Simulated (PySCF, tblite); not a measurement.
**C₆H₁₃ClGeO: geometry, infrared bands and NMR shifts**

Aim: predict the infrared bands and NMR shifts of C₆H₁₃ClGeO (`CC[O][Ge]1([CH2]Cl)[CH2]C[CH2]1`).

Computed with tblite 0.8.0 and PySCF 2.14.0, with density-fitted response routines of our own, on a single molecule in the gas phase. Atoms are numbered from 0 throughout.

## 1. The molecule as given

22 atoms, charge 0, multiplicity 1; geometry from: force field or distance geometry start.

Bonds of the start (Å): C0–C1 1.53, C1–O2 1.39, O2–Ge3 1.81, Ge3–C4 1.94, C4–Cl5 1.79, Ge3–C6 1.93, C6–C7 1.53, C7–C8 1.52, C8–Ge3 1.94, C0–H9 1.11, C0–H10 1.10, C0–H11 1.10, C1–H12 1.13, C1–H13 1.11, C4–H14 1.11, C4–H15 1.11, C6–H16 1.11, C6–H17 1.11, C7–H18 1.12, C7–H19 1.11, C8–H20 1.12, C8–H21 1.10.

## 2. Optimising the geometry with GFN2-xTB

Job settings and geometry (Å):

```
{"job": {"kind": "relax", "xc": "GFN2-xTB", "basis": "xTB"}, "charge": 0, "multiplicity": 1}
C      3.422500    -0.476200    -0.326300
C      2.027600     0.055300     0.024900
O      1.139300    -0.293700    -0.983900
Ge    -0.496900     0.326500    -0.519600
C     -0.704600     2.241500    -0.320900
Cl    -0.221300     3.033700    -1.846000
C     -1.951400    -0.581800    -1.408400
C     -2.428500    -1.310100    -0.145100
C     -1.385700    -0.762400     0.822400
H      3.380700    -1.579600    -0.429200
H      4.133600    -0.210500     0.473600
H      3.750800    -0.025200    -1.279800
H      1.723400    -0.408100     1.012500
H      2.104300     1.155800     0.144800
H     -1.768300     2.488800    -0.108500
H     -0.068100     2.608500     0.514800
H     -2.703900     0.139000    -1.785400
H     -1.582700    -1.290500    -2.183000
H     -3.464500    -1.002200     0.140400
H     -2.343000    -2.416000    -0.251400
H     -1.849300    -0.124200     1.619900
H     -0.724500    -1.549300     1.222400
```

The run is started by

```bash
OMP_NUM_THREADS=1 python probes_run.py task.json out
```

The driver reads the jobs from task.json and runs them one after another.

What it wrote:

```text
step      E/eV     max force
  0    -815.32516    2.377
  1    -815.58100    0.669
  2    -815.67984    0.780
  3    -815.74750    0.734
  4    -815.81352    0.520
  5    -815.85757    0.424
  6    -815.88679    0.333
  7    -815.90067    0.263
  8    -815.90942    0.218
  9    -815.91770    0.268
 10    -815.92678    0.265
 11    -815.93537    0.223
 12    -815.94355    0.215
 13    -815.95200    0.204
 14    -815.96001    0.205
 15    -815.96536    0.138
 16    -815.96835    0.107
 17    -815.97066    0.111
 18    -815.97325    0.143
 19    -815.97606    0.135
 20    -815.97851    0.098
 21    -815.98048    0.094
 22    -815.98235    0.118
 23    -815.98442    0.134
 24    -815.98658    0.146
 25    -815.98869    0.119
 26    -815.99097    0.102
 27    -815.99378    0.140
 28    -815.99741    0.174
 29    -816.00175    0.182
 30    -816.00602    0.164
 31    -816.00982    0.145
 32    -816.01373    0.144
 33    -816.01802    0.177
 34    -816.02223    0.174
 35    -816.02597    0.146
 36    -816.02899    0.117
 37    -816.03141    0.115
 38    -816.03326    0.090
 39    -816.03444    0.058
 40    -816.03527    0.055
 41    -816.03603    0.060
 42    -816.03678    0.075
 43    -816.03747    0.060
 44    -816.03814    0.063
 45    -816.03886    0.070
 46    -816.03967    0.083
 47    -816.04060    0.092
 48    -816.04142    0.063
 49    -816.04196    0.045
 50    -816.04248    0.059
 51    -816.04288    0.049
 52    -816.04330    0.048
 53    -816.04384    0.054
 54    -816.04460    0.073
 55    -816.04549    0.081
 56    -816.04638    0.074
 57    -816.04718    0.070
 58    -816.04795    0.067
 59    -816.04874    0.051
 60    -816.04954    0.066
 61    -816.05036    0.070
 62    -816.05131    0.104
 63    -816.05256    0.112
 64    -816.05417    0.099
 65    -816.05591    0.098
 66    -816.05730    0.138
 67    -816.05874    0.087
 68    -816.06008    0.084
 69    -816.06170    0.098
 70    -816.06274    0.065
 71    -816.06343    0.042
 72    -816.06381    0.038
 73    -816.06416    0.060
 74    -816.06454    0.065
 75    -816.06490    0.049
 76    -816.06522    0.041
 77    -816.06551    0.030
 78    -816.06571    0.031
 79    -816.06599    0.032
 80    -816.06626    0.036
 81    -816.06656    0.034
 82    -816.06687    0.037
 83    -816.06724    0.041
 84    -816.06773    0.044
 85    -816.06837    0.068
 86    -816.06919    0.075
 87    -816.07012    0.062
 88    -816.07105    0.065
 89    -816.07204    0.072
 90    -816.07327    0.104
 91    -816.07486    0.119
 92    -816.07567    0.127
 93    -816.07797    0.081
 94    -816.07925    0.079
 95    -816.08071    0.081
 96    -816.08146    0.074
 97    -816.08250    0.059
 98    -816.08317    0.067
 99    -816.08366    0.049
100    -816.08406    0.046
101    -816.08443    0.035
102    -816.08461    0.035
103    -816.08474    0.028
104    -816.08491    0.032
105    -816.08506    0.025
106    -816.08517    0.024
107    -816.08529    0.028
108    -816.08544    0.037
109    -816.08561    0.042
110    -816.08575    0.029
111    -816.08587    0.026
112    -816.08601    0.028
113    -816.08622    0.054
114    -816.08654    0.074
115    -816.08690    0.069
116    -816.08723    0.040
117    -816.08749    0.034
118    -816.08773    0.039
119    -816.08797    0.049
120    -816.08816    0.033
121    -816.08827    0.022
122    -816.08834    0.022
123    -816.08841    0.027
124    -816.08849    0.027
125    -816.08858    0.020
126    -816.08866    0.023
127    -816.08873    0.021
128    -816.08882    0.029
129    -816.08894    0.031
130    -816.08906    0.026
131    -816.08915    0.021
132    -816.08923    0.022
133    -816.08932    0.024
134    -816.08942    0.023
135    -816.08952    0.020
136    -816.08960    0.026
137    -816.08967    0.029
138    -816.08974    0.027
139    -816.08981    0.020
140    -816.08987    0.016
141    -816.08991    0.016
142    -816.08994    0.017
143    -816.08999    0.019
144    -816.09005    0.020
145    -816.09013    0.019
146    -816.09021    0.026
147    -816.09030    0.030
148    -816.09041    0.030
149    -816.09053    0.027
150    -816.09066    0.026
151    -816.09080    0.040
152    -816.09095    0.040
153    -816.09114    0.035
154    -816.09149    0.053
155    -816.09179    0.050
156    -816.09217    0.072
157    -816.09257    0.063
158    -816.09300    0.049
159    -816.09353    0.060
160    -816.09412    0.063
161    -816.09494    0.091
162    -816.09535    0.157
163    -816.09634    0.167
164    -816.09772    0.101
165    -816.10024    0.085
166    -816.10353    0.302
167    -816.10712    0.167
168    -816.11127    0.130
169    -816.10447    0.533
170    -816.11710    0.100
171    -816.12055    0.119
172    -816.12484    0.369
173    -816.13041    0.134
174    -816.13418    0.121
175    -816.13517    0.244
176    -816.14093    0.117
177    -816.14251    0.083
178    -816.14525    0.098
179    -816.14817    0.107
180    -816.15111    0.144
181    -816.15285    0.116
182    -816.15455    0.097
183    -816.15659    0.105
184    -816.15815    0.082
185    -816.15954    0.074
186    -816.16095    0.074
187    -816.16173    0.087
188    -816.16234    0.054
189    -816.16293    0.041
190    -816.16338    0.052
191    -816.16383    0.054
192    -816.16435    0.044
193    -816.16486    0.040
194    -816.16526    0.038
195    -816.16563    0.034
196    -816.16601    0.056
197    -816.16647    0.063
198    -816.16697    0.048
199    -816.16747    0.050
200    -816.16796    0.041
201    -816.16857    0.050
202    -816.16945    0.071
203    -816.17069    0.086
204    -816.17211    0.085
205    -816.17337    0.083
206    -816.17430    0.066
207    -816.17505    0.071
208    -816.17573    0.058
209    -816.17646    0.052
210    -816.17687    0.043
211    -816.17735    0.049
212    -816.17791    0.047
213    -816.17829    0.037
214    -816.17859    0.031
215    -816.17883    0.025
216    -816.17908    0.033
217    -816.17931    0.033
218    -816.17950    0.039
219    -816.17965    0.025
220    -816.17977    0.020
221    -816.17990    0.023
222    -816.18002    0.021
223    -816.18013    0.021
224    -816.18025    0.022
225    -816.18039    0.027
226    -816.18055    0.031
227    -816.18071    0.029
228    -816.18087    0.027
229    -816.18100    0.028
230    -816.18113    0.029
231    -816.18126    0.021
232    -816.18140    0.023
233    -816.18154    0.029
234    -816.18170    0.032
235    -816.18192    0.037
236    -816.18221    0.041
237    -816.18254    0.037
238    -816.18284    0.036
239    -816.18309    0.032
240    -816.18328    0.025
241    -816.18345    0.023
242    -816.18361    0.024
243    -816.18376    0.025
244    -816.18388    0.022
245    -816.18399    0.020
246    -816.18407    0.022
247    -816.18413    0.016
248    -816.18416    0.011
249    -816.18419    0.011
250    -816.18420    0.009
```

The steps of the relaxation: (not every step is listed)

```
step  energy from step 0 (eV)  largest force (eV/Å)
   0                   0.0000                2.3771
   1                  -0.2558                0.6691
   2                  -0.3547                0.7805
   3                  -0.4223                0.7342
   4                  -0.4884                0.5201
   5                  -0.5324                0.4239
   6                  -0.5616                0.3329
   7                  -0.5755                0.2629
   8                  -0.5843                0.2176
  31                  -0.6847                0.1450
  54                  -0.7194                0.0732
  77                  -0.7404                0.0301
 100                  -0.7589                0.0458
 123                  -0.7632                0.0270
 146                  -0.7650                0.0258
 169                  -0.7793                0.5327
 192                  -0.8392                0.0441
 215                  -0.8537                0.0246
 238                  -0.8577                0.0359
 245                  -0.8588                0.0202
 246                  -0.8589                0.0221
 247                  -0.8590                0.0164
 248                  -0.8590                0.0109
 249                  -0.8590                0.0109
 250                  -0.8590                0.0090
```

Close pairs (by a distance rule), those that changed most:

```
  bond  before (Å)  after (Å)  change (Å)
Ge3–C4       1.936      2.044      +0.108
Ge3–C6       1.931      2.024      +0.093
Ge3–C8       1.943      2.011      +0.068
C1–H12       1.133      1.096      -0.037
C8–H20       1.122      1.086      -0.036
O2–Ge3       1.810      1.778      -0.033
C7–H18       1.118      1.090      -0.028
C4–H14       1.113      1.085      -0.027
```

The next job starts from the end point, and lists it.

## 3. Infrared spectrum with GFN2-xTB

Job settings and geometry (Å):

```
{"job": {"kind": "ir", "xc": "GFN2-xTB", "basis": "xTB"}, "charge": 0, "multiplicity": 1}
C      2.743484    -0.297941    -0.935298
C      2.393448     0.247678     0.439524
O      1.109232    -0.152514     0.868843
Ge    -0.456427     0.242552     0.125030
C     -0.581995     2.264650    -0.145427
Cl     0.436142     2.693245    -1.529747
C     -1.199658    -0.968453    -1.316454
C     -2.428975    -1.219009    -0.425949
C     -1.944172    -0.809506     0.976444
H      2.653216    -1.381125    -0.938075
H      3.760311    -0.021151    -1.200744
H      2.056537     0.112644    -1.674488
H      3.087436    -0.144170     1.191422
H      2.472595     1.341030     0.433893
H     -1.596116     2.572156    -0.378759
H     -0.219918     2.814812     0.719113
H     -1.434252    -0.595765    -2.309090
H     -0.591731    -1.865593    -1.420099
H     -3.248988    -0.571981    -0.736994
H     -2.777977    -2.250138    -0.469025
H     -2.704567    -0.335813     1.590409
H     -1.538036    -1.656223     1.523638
```

What it wrote:

```text
mode    cm-1     km/mol
  1      35.2      2.26
  2      48.3      0.92
  3      72.1      1.47
  4      73.3      0.95
  5      76.5      1.08
  6     108.5      0.29
  7     144.8      3.55
  8     165.4      3.66
  9     169.4      1.90
 10     213.4     11.55
 11     258.9      8.50
 12     376.5     10.81
 13     445.3     18.13
 14     463.4    100.34
 15     485.3     39.44
 16     542.5     68.37
 17     618.6     58.07
 18     634.8      8.05
 19     667.4     42.03
 20     705.3     31.18
 21     769.3     37.00
 22     830.4      4.81
 23     870.0     25.57
 24     928.5     39.10
 25     957.2      2.57
 26     983.7      0.02
 27    1044.1      0.92
 28    1064.8      6.17
 29    1085.7     82.83
 30    1094.8     30.19
 31    1098.8      4.80
 32    1130.6      6.32
 33    1147.0     22.25
 34    1159.9      0.95
 35    1183.0      8.10
 36    1209.0      0.68
 37    1254.7      0.92
 38    1290.5      0.07
 39    1328.5     12.85
 40    1390.6      2.59
 41    1395.0     10.28
 42    1442.3      3.13
 43    1445.1      0.44
 44    1474.3      2.95
 45    1477.2      0.12
 46    1485.7      0.97
 47    1494.9      0.42
 48    2894.7     50.35
 49    2922.6     50.12
 50    2977.0     11.10
 51    2987.2      2.86
 52    2989.3     34.83
 53    2994.2     42.20
 54    3008.6     12.44
 55    3009.4     49.32
 56    3010.9     26.75
 57    3013.7     46.12
 58    3016.6     39.54
 59    3040.3     21.97
 60    3043.7     30.55
```

Which atoms move in the most intense modes:

```
cm⁻¹  km/mol                       atoms
 463   100.3  O2 47 %, Ge3 27 %, C1 12 %
 542    68.4  C6 34 %, C8 31 %, Ge3 16 %
 619    58.1  H17 18 %, C8 17 %, C6 16 %
1086    82.8   C1 47 %, O2 18 %, C0 17 %
2895    50.4                    H13 83 %
2923    50.1          H12 84 %, H13 10 %
3009    49.3                    H11 79 %
3014    46.1          H20 58 %, H21 29 %
```

## 4. NMR shieldings: PBE0/pcSseg-1

The job, as its differences from that of step 3:

```diff
@@ -1,2 +1,2 @@
-{"job": {"kind": "ir", "xc": "GFN2-xTB", "basis": "xTB"}, "charge": 0, "multiplicity": 1}
+{"job": {"kind": "nmr", "xc": "PBE0", "basis": "pcSseg-1"}, "charge": 0, "multiplicity": 1}
 C      2.743484    -0.297941    -0.935298
```

Method: GIAO PBE0/pcSseg-1 NMR shielding, non-relativistic, gas phase.

What it wrote:

```text
coarse grid: 82128 points
cycle   1  E = -2847.6550336005  dE =  1.741e-01  |g| = 1.158e+00  |ddm| = 4.234e+00
cycle   2  E = -2847.3899061939  dE =  2.651e-01  |g| = 1.637e+00  |ddm| = 2.023e+00
cycle   3  E = -2847.8102272392  dE = -4.203e-01  |g| = 2.966e-01  |ddm| = 1.543e+00
cycle   4  E = -2847.8257798658  dE = -1.555e-02  |g| = 8.941e-02  |ddm| = 2.785e-01
cycle   5  E = -2847.8270695778  dE = -1.290e-03  |g| = 1.945e-02  |ddm| = 8.594e-02
cycle   6  E = -2847.8271579587  dE = -8.838e-05  |g| = 6.118e-03  |ddm| = 2.626e-02
cycle   7  E = -2847.8271664471  dE = -8.488e-06  |g| = 1.871e-03  |ddm| = 6.458e-03
final grid: 173080 points
cycle   8  E = -2847.8271724147  dE =  7.686e-07  |g| = 2.621e-03  |ddm| = 4.554e-03
cycle   9  E = -2847.8271702194  dE =  2.195e-06  |g| = 3.932e-03  |ddm| = 5.704e-03
cycle  10  E = -2847.8271741170  dE = -3.898e-06  |g| = 2.027e-04  |ddm| = 3.458e-03
cycle  11  E = -2847.8271741271  dE = -1.009e-08  |g| = 4.445e-05  |ddm| = 2.523e-04
cycle  12  E = -2847.8271741274  dE = -2.478e-10  |g| = 6.481e-06  |ddm| = 3.113e-05
converged SCF energy = -2847.8271741274

GIAO shielding tensors (ppm)
atom      isotropic    diamagn.    paramagn.     s11        s22        s33       span
  0 C      164.140     250.382     -86.242    146.758    163.110    182.553     35.795
  1 C      119.010     240.566    -121.555     87.706    101.861    167.465     79.759
  2 O      251.195     404.451    -153.256    216.691    250.112    286.781     70.089
  3 Ge    1258.821    2754.803   -1495.983   1182.848   1225.692   1367.922    185.074
  4 C      148.873     252.344    -103.471    126.444    143.229    176.947     50.503
  5 Cl     934.297    1147.113    -212.816    848.220    867.726   1086.944    238.724
  6 C      145.737     252.990    -107.254     96.259    161.387    179.564     83.306
  7 C      165.929     251.914     -85.985    152.367    172.081    173.339     20.971
  8 C      149.151     253.617    -104.466     99.489    167.968    179.995     80.506
  9 H       30.287      30.746      -0.459     26.674     28.749     35.438      8.764
 10 H       30.737      27.585       3.152     26.833     27.106     38.273     11.440
 11 H       30.102      31.659      -1.557     26.185     30.478     33.642      7.457
 12 H       27.390      28.503      -1.113     22.007     26.327     33.836     11.829
 13 H       27.327      29.933      -2.607     23.377     26.515     32.089      8.712
 14 H       28.433      30.531      -2.098     22.425     27.682     35.191     12.766
 15 H       28.190      30.468      -2.278     23.081     27.112     34.378     11.296
 16 H       29.283      31.567      -2.284     24.276     27.895     35.679     11.402
 17 H       29.237      32.585      -3.349     24.925     28.920     33.864      8.939
 18 H       29.958      30.953      -0.995     26.359     27.490     36.024      9.665
 19 H       29.690      29.128       0.562     24.965     26.642     37.463     12.498
 20 H       29.644      31.281      -1.637     24.601     26.978     37.353     12.753
 21 H       29.298      32.141      -2.842     25.181     27.923     34.792      9.611
```

Run time: 1.8 min. Hardware: 1 thread of Arm Neoverse N1, shared host; peak memory 1.2 GiB.

The references, computed at this level on geometries of the same kind, shield at (ppm): 1H TMS 31.72, 13C TMS 186.9, 17O H2O 336.1, 73Ge GeMe4 1331, 35Cl HCl 950. Their shielding less the atom's gives the shift. The references are single molecules in the gas phase, so shifts against H2O, NH3, PH3, H3PO4 or CFCl3 are not on the usual liquid scales and can be off by tens of ppm. Atoms listed in one row are averaged.

```
       atoms                                       environment  σ (ppm)  δ (ppm)
          C1                               sp3 CH2 bonded to O    119.0     67.9
      C6, C8                              sp3 CH2 bonded to Ge    147.4     39.5
          C4                       sp3 CH2 bonded to Cl and Ge    148.9     38.1
          C0                                     methyl carbon    164.1     22.8
          C7                                 sp3 CH2 in a ring    165.9     21.0
    H12, H13                hydrogen on an sp3 CH2 bonded to O    27.36     4.36
    H14, H15        hydrogen on an sp3 CH2 bonded to Cl and Ge    28.31     3.41
    H17, H21               hydrogen on an sp3 CH2 bonded to Ge    29.27     2.45
    H16, H20               hydrogen on an sp3 CH2 bonded to Ge    29.46     2.25
         H19                  hydrogen on an sp3 CH2 in a ring    29.69     2.03
         H18                  hydrogen on an sp3 CH2 in a ring    29.96     1.76
H9, H10, H11                       hydrogen on a methyl carbon    30.38     1.34
          O2                            oxygen bonded to C, Ge    251.2     84.9
         Ge3  germanium bonded to 3 C, O, in a 4-membered ring     1259       72
         Cl5                              chlorine bonded to C      934       15
```

The run also stored atomic charges by several schemes (e):

```
 atoms  Mulliken    IAO  Hirshfeld  ESP fit
    C0     -0.33  -0.43      -0.13    -0.36
    C1      0.05  -0.04       0.00     0.39
    O2     -0.73  -0.60      -0.25    -0.61
   Ge3      1.01   1.04       0.46     0.88
    C4     -0.46  -0.51      -0.12    -0.64
   Cl5     -0.15  -0.09      -0.05    -0.09
C6, C8     -0.45  -0.51      -0.15    -0.50
    C7     -0.20  -0.25      -0.08     0.28
```

Mayer bond orders: C0–C1 1.06, C1–O2 0.90, O2–Ge3 0.83, Ge3–C4 0.81, C4–Cl5 0.95, Ge3–C6 0.95, C6–C7 0.98, C7–C8 0.98, C8–Ge3 0.96.

Ring of atoms Ge3, C6, C7, C8: NICS(0) -1.6, NICS(1) -1.4, NICS(1)zz 3.2 ppm (means of both faces).

## 5. Outcome

| quantity | value |
| --- | --- |
| strongest single infrared mode (GFN2-xTB) | 463 cm⁻¹, 100 km/mol |
| zero-point energy (GFN2-xTB) | 110.4 kcal/mol |
| 13C shifts against TMS (PBE0/pcSseg-1, means over atoms taken as alike) | 67.9, 39.5, 38.1, 22.8, 21.0 ppm |
| 1H shifts against TMS (PBE0/pcSseg-1, means over atoms taken as alike) | 4.36, 3.41, 2.45, 2.25, 2.03, 1.76, 1.34 ppm |
| 17O shifts against H2O (PBE0/pcSseg-1) | 84.9 ppm |
| 73Ge shifts against GeMe4 (PBE0/pcSseg-1) | 72 ppm |
| 35Cl shifts against HCl (PBE0/pcSseg-1) | 15 ppm |

What this shows: Over 250 steps the energy fell by 0.859 eV; of the close pairs, Ge3–C4 changed most, 1.936 to 2.044 Å. All 60 modes are real, so the xTB geometry is a minimum. The strongest single mode, at 463 cm⁻¹, moves mainly O2 and Ge3. Unscaled tight-binding wavenumbers are off by several per cent, some by more. Its intensities can rank the bands wrongly. The most deshielded carbon is C1 (sp3 CH2 bonded to O), at 67.9 ppm: pulled downfield by the heteroatom. H12, H13 (mean) (hydrogen on an sp3 CH2 bonded to O) lies farthest downfield among hydrogen, at 4.36 ppm; its carbon carries O, hence the downfield position. At PBE0/pcSseg-1: The largest span, 239 ppm, is at Cl5, where the paramagnetic term is -213 ppm. Spin-orbit coupling is left out, which matters for shieldings and couplings at and beside the heavy atoms.
